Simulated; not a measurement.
# Rb2ZrO3: a trial structure relaxed

Aim: relax Rb2ZrO3 from this start, MAX phase (312) type (P6_3/mmc, No. 194), and see where it ends.

Program: an electronic-structure code. Level of theory: DFT PBE, scalar-relativistic, plane waves, PAW. These are calculated values, not measurements.

### 1 The structure to begin with

Symmetry: P6_3/mmc, No. 194, hexagonal system. Conventional cell: a = 3.601 Å, b = 3.601 Å, c = 20.763 Å, α = 90.00°, β = 90.00°, γ = 120.00°. Rb (site symmetry 3m) is surrounded by 6 O at 2.46 to 2.56 Å. Around Zr (site symmetry -6m2) lie 6 O at 3.17 Å and 6 Zr at 3.60 Å. O (site symmetry -3m) is surrounded by 6 Rb at 2.56 Å. O (site symmetry 3m) has 3 Rb at 2.46 Å and 3 Zr at 3.17 Å in its first shell of neighbours.

Coordinates:

```
Rb Zr O
1.0
     3.60126    0.00000    0.00000
    -1.80063    3.11878    0.00000
     0.00000    0.00000   20.76295
Rb Zr O
4 2 6
Direct
  0.33333 0.66667 0.92800
  0.66667 0.33333 0.42800
  0.66667 0.33333 0.07200
  0.33333 0.66667 0.57200
  0.00000 0.00000 0.25000
  0.00000 0.00000 0.75000
  0.00000 0.00000 0.50000
  0.00000 0.00000 0.00000
  0.33333 0.66667 0.36500
  0.66667 0.33333 0.86500
  0.66667 0.33333 0.63500
  0.33333 0.66667 0.13500
```

### 2 Quick check of gap, pressure and forces

Input file input.yaml:

```yaml
crystal:
  lattice:
    - [3.6012580914, 0.0, 0.0]
    - [-1.8006290457, 3.1187809928, 0.0]
    - [0.0, 0.0, 20.7629538171]
  atoms:
    - { symbol: Rb, position: [0.3333333333, 0.6666666667, 0.928] }
    - { symbol: Rb, position: [0.6666666667, 0.3333333333, 0.428] }
    - { symbol: Rb, position: [0.6666666667, 0.3333333333, 0.072] }
    - { symbol: Rb, position: [0.3333333333, 0.6666666667, 0.572] }
    - { symbol: Zr, position: [0.0, 0.0, 0.25] }
    - { symbol: Zr, position: [0.0, 0.0, 0.75] }
    - { symbol: O, position: [0.0, 0.0, 0.5] }
    - { symbol: O, position: [0.0, 0.0, 0.0] }
    - { symbol: O, position: [0.3333333333, 0.6666666667, 0.365] }
    - { symbol: O, position: [0.6666666667, 0.3333333333, 0.865] }
    - { symbol: O, position: [0.6666666667, 0.3333333333, 0.635] }
    - { symbol: O, position: [0.3333333333, 0.6666666667, 0.135] }
basis:
  ecutwfc: 420
kpoints:
  mp_grid: { grid: [6, 6, 1] }
hamiltonian:
  xc: pbe
scf:
  occupations: { method: gaussian, width: 0.1 }
  lower_state_search: "off"
output:
  forces: true
  stress: true
  eigenvalues: true
```

Run with:

```bash
$ dft run input.yaml --threads 1 --pin off --max-ram 2560MiB --backend cpu --events-out ev --progress --plain --runs-dir out
```

The log of the run:

```text
[... 38 lines left out ...]
SCF 1 converged in 10 iterations: F = -24826.122238 eV  dr2 = 1.44e-8
SCF converged after 10 iterations
Free energy (F): -24826.122238 eV
Harris-Foulkes:  -24826.122238 eV  (|F-HF|=8.82e-9)
Internal energy: -24825.975975 eV  (E = F + TS)
E sigma→0 (E₀):  -24826.049106 eV
Entropy (-TS):   -0.146263 eV (-12.189 meV/atom)
Fermi energy:    5.884337 eV
--- Per-component energies (eV) ---
  E_band       = -568.363806
  E_kinetic    = 2460.555570
  E_local      = -5520.013195  (includes V_loc(G=0)·N_el)
  E_nonlocal   = 1147.692671
  E_hartree    = 1670.445894
  E_xc         = -1280.594773
  E_vxc        = -1483.776149  (∫ρ·V_xc dr)
  E_paw        = -17321.198322  (= ΣΔE_a)
  E_vpaw       = -513.732664  (= ΣTr[D̂ρ^β])
  E_aug_tail   = 0.013976  (compensation charges beyond the density's cutoff)
  E_ewald      = -5982.877794
  E_smearing   = -0.146263  (= −TS)
  E_closure    = -0.000000  (closes the sum)
  Σ components = -24826.122238   (vs F -24826.122238, Δ=0.00e0)
--- Forces (eV/Å), atoms counted from 1 ---
  atom   1  Rb    -0.00000000    -0.00000000     0.47135264
  atom   2  Rb    -0.00000000     0.00000000     0.47135264
  atom   3  Rb    -0.00000000     0.00000000    -0.47135264
  atom   4  Rb     0.00000000    -0.00000000    -0.47135264
  atom   5  Zr     0.00000000    -0.00000000    -0.00000000
  atom   6  Zr    -0.00000000     0.00000000     0.00000000
  atom   7  O     -0.00000000    -0.00000000     0.00000000
  atom   8  O     -0.00000000    -0.00000000     0.00000000
  atom   9  O      0.00000000    -0.00000000    -4.54423223
  atom  10  O      0.00000000    -0.00000000    -4.54423223
  atom  11  O      0.00000000     0.00000000     4.54423223
  atom  12  O      0.00000000     0.00000000     4.54423223
  max |Σ_I F_I| component: 1.85e-17 eV/Å
--- Stress (GPa, compression-positive) ---
        4.091090       0.000000      -0.000000
        0.000000       4.091090      -0.000000
       -0.000000      -0.000000      -8.078912
  P = ⅓ Tr σ = 0.0344 GPa (0.344 kbar)
--- Band table (eV; the first three rows and the last of 7) ---
  k-point 0: bands = ["-44.2812", "-44.2812", "-22.2269", "-22.2269", "-22.0092", "-22.0092", "-22.0092", "-22.0092", "-17.9909", "-17.9906", "-17.7981", "-17.7978", "-9.9896", "-9.9781", "-9.7374", "-9.7178", "-9.3810", "-9.3728", "-1.5076", "-1.5066", "-1.4105", "-1.4105", "-1.4104", "-1.4104", "-1.3930", "-1.3930", "-1.3929", "-1.3929", "-1.3549", "-1.3540", "2.6346", "2.6510", "4.1697", "4.3585", "4.8178", "4.8549", "4.8549", "4.8713", "4.8713", "5.2174", "5.2174", "5.2315", "5.2573", "5.2573", "5.3058", "5.5171", "5.7186", "5.7186", "5.7509", "5.7509", "6.8138", "6.8138", "6.8262", "6.8262", "7.9055", "8.0250", "8.1964", "8.1964", "8.2016", "8.2016"]
  k-point 1: bands = ["-44.2767", "-44.2767", "-22.2204", "-22.2204", "-22.0605", "-22.0605", "-22.0216", "-22.0216", "-17.9098", "-17.9096", "-17.7421", "-17.7419", "-9.9188", "-9.9100", "-9.7615", "-9.7475", "-9.5071", "-9.5019", "-1.9341", "-1.9322", "-1.6594", "-1.6575", "-1.6129", "-1.6128", "-1.5301", "-1.5268", "-1.4313", "-1.4312", "-1.3823", "-1.3806", "3.0772", "3.0898", "4.3113", "4.4116", "4.7082", "4.7662", "4.9165", "4.9207", "5.0595", "5.1417", "5.1604", "5.2669", "5.2765", "5.4066", "5.4359", "5.6321", "5.6881", "5.7314", "5.7571", "5.7624", "6.6084", "6.6413", "7.2147", "7.2199", "7.8421", "7.8566", "8.1258", "8.1460", "8.1521", "8.1701"]
  k-point 2: bands = ["-44.2675", "-44.2675", "-22.2074", "-22.2074", "-22.1617", "-22.1617", "-22.0464", "-22.0464", "-17.7334", "-17.7333", "-17.6320", "-17.6319", "-9.8914", "-9.8892", "-9.8163", "-9.8127", "-9.6531", "-9.6517", "-2.6308", "-2.6303", "-1.9603", "-1.9576", "-1.8959", "-1.8956", "-1.8139", "-1.8121", "-1.5968", "-1.5963", "-1.5845", "-1.5806", "3.7310", "3.8150", "4.2940", "4.4452", "4.5153", "4.5835", "4.8758", "4.8930", "4.9233", "4.9292", "5.2386", "5.2736", "5.3727", "5.4946", "5.6697", "5.7564", "5.8442", "5.8509", "5.8581", "5.9152", "7.1871", "7.2070", "7.4517", "7.4731", "8.0587", "8.0659", "8.2281", "8.2292", "8.4442", "8.4702"]
  k-point 6: bands = ["-44.2606", "-44.2606", "-22.1976", "-22.1976", "-22.1515", "-22.1515", "-22.1514", "-22.1514", "-17.5705", "-17.5705", "-17.5705", "-17.5705", "-9.8629", "-9.8629", "-9.8595", "-9.8595", "-9.7791", "-9.7791", "-2.5878", "-2.5851", "-2.4417", "-2.4417", "-2.4409", "-2.4409", "-2.0264", "-2.0228", "-1.7398", "-1.7398", "-1.7388", "-1.7388", "4.4642", "4.4642", "4.4703", "4.5213", "4.5213", "4.6598", "4.7474", "4.8230", "4.8230", "4.9151", "4.9151", "5.0162", "5.7847", "5.7847", "5.8025", "5.8025", "5.8445", "5.9387", "6.3686", "6.3686", "7.1078", "7.1078", "7.3836", "7.3836", "7.7648", "7.7648", "7.9900", "8.0028", "11.2937", "11.2999"]
```

Wall time 6.9 s (1 thread of Arm Neoverse V1, shared host); peak memory 0.48 GiB.

From the probe: pressure 0.0 GPa, largest force 4.54 eV/Å, gap on this mesh none (metal). Stress or forces are large, so a loose relaxation on a coarse mesh comes first.

(Continued in part 2 of 4.)
